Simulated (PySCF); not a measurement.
# B3LYP/def2-TZVPPD run of GaF (SMILES [F][Ga])

What is the vertical ionisation energy of GaF at B3LYP/def2-TZVPPD? The job is set up through a Python script.

Program for the calculation: PySCF 2.14.0.

1 further run of the same task is left out (set aside as unsound or not needed).

## Step 1: Starting point

GaF has 2 atoms, charge 0, and is taken as a singlet. As SMILES, `[F][Ga]`. Geometry: a GFN2-xTB relaxation, a rough one for these elements and not checked as a minimum.

Bond lengths: F1–Ga2 1.799 Å.

## Step 2: A single-point energy at B3LYP/def2-TZVPPD

The input, calc.py:

```python
from pyscf import gto, dft

mol = gto.Mole()
mol.atom = '''
F      0.000000     0.000000     0.000000
Ga     0.000000     0.000000     1.799150
'''
mol.max_memory = 1860
mol.verbose = 3
mol.basis = 'def2-tzvppd'
mol.build()

mf = dft.RKS(mol)
mf.xc = 'b3lyp'
mf.grids.level = 5
mf.conv_tol = 1e-10
mf.kernel()
if not mf.converged:
    mf = mf.newton().run(mf.mo_coeff, mf.mo_occ)

e_tot = mf.e_tot
print('Final energy', e_tot)
```

Command:

```console
OMP_NUM_THREADS=1 python calc.py
```

The log of the run:

```text
converged SCF energy = -2024.85506052211
Final energy -2024.8550605221074
```

Run time: 7.2 s. Hardware: 1 thread of Arm Neoverse V2, shared host; peak memory 0.44 GiB.

## Step 3: The doublet cation, same level

The input, job.py:

```python
from pyscf import gto, dft

mol = gto.Mole()
mol.atom = '''
F    0.000000   0.000000   0.000000
Ga   0.000000   0.000000   1.799150
'''
mol.basis = 'def2-tzvppd'
mol.verbose = 3
mol.spin = 1
mol.max_memory = 1860
mol.charge = 1
mol.build()

ks = dft.UKS(mol)
ks.xc = 'b3lyp'
ks.grids.level = 5
ks.conv_tol = 1e-10
ks.kernel()
if not ks.converged:
    ks = ks.newton().run(ks.mo_coeff, ks.mo_occ)

etot = ks.e_tot
print('Final energy', etot)
```

Command:

```console
OMP_NUM_THREADS=1 python job.py
```

The log of the run:

```text
WARN: HOMO -0.459006883621702 >= LUMO -0.459006883621587

converged SCF energy = -2024.46310387881  <S^2> = 0.75486371  2S+1 = 2.0048578
Final energy -2024.463103878811
```

It took 14 s on 1 thread of Arm Neoverse V2, shared host; peak memory 0.45 GiB.

## Step 4: Summary of results

At B3LYP/def2-TZVPPD:

```
                                          quantity           value
                         singlet GaF: total energy  -2024.85506 Eh
                        singlet GaF: dipole moment          2.47 D
                          singlet GaF: HOMO energy        -7.79 eV
                          singlet GaF: LUMO energy        -1.72 eV
                        singlet GaF: HOMO–LUMO gap         6.07 eV
                      doublet cation: total energy  -2024.46310 Eh
doublet cation: HOMO energy (highest over α and β)       -16.59 eV
 doublet cation: LUMO energy (lowest over α and β)       -13.61 eV
                              doublet cation: ⟨S²⟩           0.755
vertical ionisation energy (to the doublet cation)       10.666 eV
```

In words: The vertical ionisation energy comes to 10.67 eV (246 kcal/mol). The negative HOMO energy of the first species, 7.79 eV, lies 2.88 eV below that difference.
